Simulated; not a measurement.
# SnH5Cl (built from SMILES Cl.[SnH4]): search for a transition state

Is there a first-order saddle for this four-centre ligand exchange, which should form Sn1–Cl7, H2–H6 and break Sn1–H2, H6–Cl7, and which two structures does it connect?

Program: an electronic-structure code, Gaussian basis. Level of theory: PBE0-D4, def2-SVP first, then def2-TZVP. These are calculated values, not measurements.

31 further runs of the same task are left out: 31 set aside as unsound or not needed.

### Step 1. Starting geometry

The guess: 7 atoms, charge 0, spin multiplicity 1.

Atoms are counted from 1 here; the program's logs count them from 0.

Bond lengths: Sn1–H3 1.694 Å, Sn1–H4 1.694 Å, Sn1–H5 1.732 Å, Sn1–Cl7 2.814 Å. Angles: H3–Sn1–H4 122.1°, H3–Sn1–H5 109.2°, H3–Sn1–Cl7 107.4°, H4–Sn1–H5 109.0°, H4–Sn1–Cl7 108.6°, H5–Sn1–Cl7 97.8°.

Coordinates:

```xyz
7
ClH5Sn
Sn   -0.3046    0.7049    0.0843
H    -0.3036   -1.3640   -0.7940
H    -0.1029    1.0647   -1.5582
H    -1.7617    0.0994    0.7008
H     0.1830    2.0716    1.0295
H     0.5120   -1.5413   -0.2890
Cl    1.7778   -1.0355    0.8266
```

Distances that are to change: Sn1–Cl7 2.81 Å, H2–H6 0.98 Å, Sn1–H2 2.25 Å, H6–Cl7 1.76 Å.

### Step 2. Relaxing the guess with the reacting distances held

hold/in.yaml

```yaml
crystal:
  periodic: [false, false, false]
  atoms:
    - {symbol: Sn, position_ang: [-0.304600, 0.704900, 0.084300]}
    - {symbol: H, position_ang: [-0.303600, -1.364000, -0.794000]}
    - {symbol: H, position_ang: [-0.102900, 1.064700, -1.558200]}
    - {symbol: H, position_ang: [-1.761700, 0.099400, 0.700800]}
    - {symbol: H, position_ang: [0.183000, 2.071600, 1.029500]}
    - {symbol: H, position_ang: [0.512000, -1.541300, -0.289000]}
    - {symbol: Cl, position_ang: [1.777800, -1.035500, 0.826600]}
basis:
  gaussian: {orbitals: def2-SVP}
hamiltonian: {xc: pbe0, dispersion: d4}
relax: {f_tol: 0.08, max_steps: 120, escape_saddle: false, constraints: [{distance: [0, 6]}, {distance: [1, 5]}, {distance: [0, 1]}, {distance: [5, 6]}]}
```

The command line of these runs was not kept.

Further steps of the session: Force constants to start from; Saddle search in the small basis; Saddle search in triple zeta; Checking the order of the point; Relaxing after a step of 0.30 Å one way along the mode; Relaxing after a step of 0.30 Å the other way along the mode.

Before running it: what results should come out? Wanted: imaginary mode; barrier from the start side; barrier from the end side; energy of the step; pairs that change; zero-point energy at the saddle.

As calculated:

```
                       quantity                                                       value
                 imaginary mode                                                   946i cm⁻¹
    barrier from the start side                                                113.4 kJ/mol
      barrier from the end side                                                180.0 kJ/mol
             energy of the step                                                -66.6 kJ/mol
              pairs that change  Sn1–Cl7 formed, H2–H6 formed, Sn1–H2 broken, H6–Cl7 broken
zero-point energy at the saddle                                                    0.924 eV
```

**Reading.** One imaginary mode, 946i cm⁻¹, makes this a first-order saddle. The two relaxations end on the structures that were planned. At PBE0-D4/def2-TZVP the electronic barrier is 113.4 kJ/mol, about 46 kT at 298 K, and the step runs 66.6 kJ/mol downhill. The ends are the nearest minima, not always the lowest complexes.

Cost: 136 of the runs behind this (inputs of 2 to 7 atoms) took 0.1 to 61 s of wall time each (median 1.9 s), on 2 threads (processor not recorded). For example: PBE0-D4/def2-TZVP relaxation (4 runs, 2 to 5 atoms), 0.2 to 7 s each; PBE0-D4/def2-TZVP vibrational analysis (7 runs, 2 to 7 atoms), 0.3 to 61 s each; PBE0-D4/def2-SVP (2 runs, 7 atoms), 5.5 to 42 s each; PBE0-D4/def2-TZVP (2 runs, 7 atoms), 30 to 42 s each. The times give a sense of scale, and aren't a controlled comparison. The program was a development build.
